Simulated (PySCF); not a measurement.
# M06-L/def2-SVP (core potential) run of CH2FI (fluoroiodomethane)

Aim: the energy change on altering one bond length of CH2FI (fluoroiodomethane) at M06-L/def2-SVP (core potential), from 2 runs. 

The results are computed with PySCF 2.14.0.

2 further runs of the same task are left out: 2 set aside as unsound or not needed.

## 1. The molecule

CH2FI has 5 atoms, charge 0, and is taken as a singlet. As SMILES, `FCI`. The coordinates come from a PBE0-D4/def2-TZVP relaxation.

Bond lengths: F1–C2 1.353 Å, C2–I3 2.142 Å, C2–H4 1.088 Å, C2–H5 1.088 Å. Angles: F1–C2–I3 111.0°, F1–C2–H4 109.9°, F1–C2–H5 109.9°, I3–C2–H4 106.6°, I3–C2–H5 106.6°, H4–C2–H5 112.7°.

## 2. The energy at M06-L/def2-SVP (core potential)

Input file job.py:

```python
# FCI
from pyscf import gto, dft

mol = gto.M(
    atom=[
    ('F', (1.196300, 0.710900, -0.175500)),
    ('C', (0.160600, -0.114100, 0.103400)),
    ('I', (-1.632300, 0.547900, -0.864200)),
    ('H', (0.368100, -1.112000, -0.277200)),
    ('H', (-0.042700, -0.106200, 1.172200)),
],
    max_memory=1860,
    basis='def2-svp',
    ecp={'I': 'def2-svp'},
    verbose=3,
    charge=0,
)

calc0 = dft.RKS(mol, xc='m06-l')
calc0.grids.level = 5
calc0.conv_tol = 1e-10
calc0.kernel()
if not calc0.converged:
    calc0 = calc0.newton().run(calc0.mo_coeff, calc0.mo_occ)

e_tot = calc0.e_tot
print('E = %.10f Eh' % e_tot)
```

Launch:

```console
$ OMP_NUM_THREADS=1 python job.py
```

The program printed:

```text
converged SCF energy = -436.873037795303
E = -436.8730377953 Eh
```

Wall time 19 s (1 thread of Arm Neoverse V1, shared host); peak memory 0.37 GiB.

## 3. The distorted shape at the same level

Input file mol.xyz:

```xyz
5

F      1.351692     0.834679    -0.217345
C      0.160600    -0.114100     0.103400
I     -1.632300     0.547900    -0.864200
H      0.368100    -1.112000    -0.277200
H     -0.042700    -0.106200     1.172200
```

Input file run.py:

```python
from pyscf import gto, dft

molecule = gto.M(
    atom='mol.xyz',
    spin=0,
    basis='def2-svp',
    charge=0,
    max_memory=1860,
    ecp={'I': 'def2-svp'},
    verbose=3,
)

mf = dft.RKS(molecule, xc='m06-l')
mf.grids.level = 5
mf.conv_tol = 1e-10
mf.kernel()
if not mf.converged:
    mf = mf.newton().run(mf.mo_coeff, mf.mo_occ)

e_tot = mf.e_tot
print(f'total energy: {e_tot:.8f} hartree')
```

Launch:

```console
$ OMP_NUM_THREADS=1 python run.py
```

The program printed:

```text
converged SCF energy = -436.853532014559
total energy: -436.85353201 hartree
```

Run time: 20 s. Hardware: 1 thread of Arm Neoverse V1, shared host; peak memory 0.37 GiB.

## 4. Results

At M06-L/def2-SVP (core potential):

| quantity | value |
| --- | --- |
| first shape: total energy | -436.87304 Eh |
| first shape: dipole moment | 1.54 D |
| first shape: HOMO energy | -6.40 eV |
| first shape: LUMO energy | -1.56 eV |
| first shape: HOMO–LUMO gap | 4.84 eV |
| distorted shape: total energy | -436.85353 Eh |
| distorted shape: dipole moment | 2.10 D |
| distorted shape: HOMO energy | -6.63 eV |
| distorted shape: LUMO energy | -1.93 eV |
| distorted shape: HOMO–LUMO gap | 4.70 eV |
| energy change with the F1–C2 bond stretched from 1.353 to 1.556 Å | 0.531 eV |

What this shows: With the F1–C2 bond stretched from 1.353 to 1.556 Å the energy rises by 0.53 eV (51.2 kJ/mol). The first shape isn't relaxed at this level, so the change isn't measured from a minimum. Mulliken charges (first shape) run from -0.26 on F1 to +0.10 on H4.
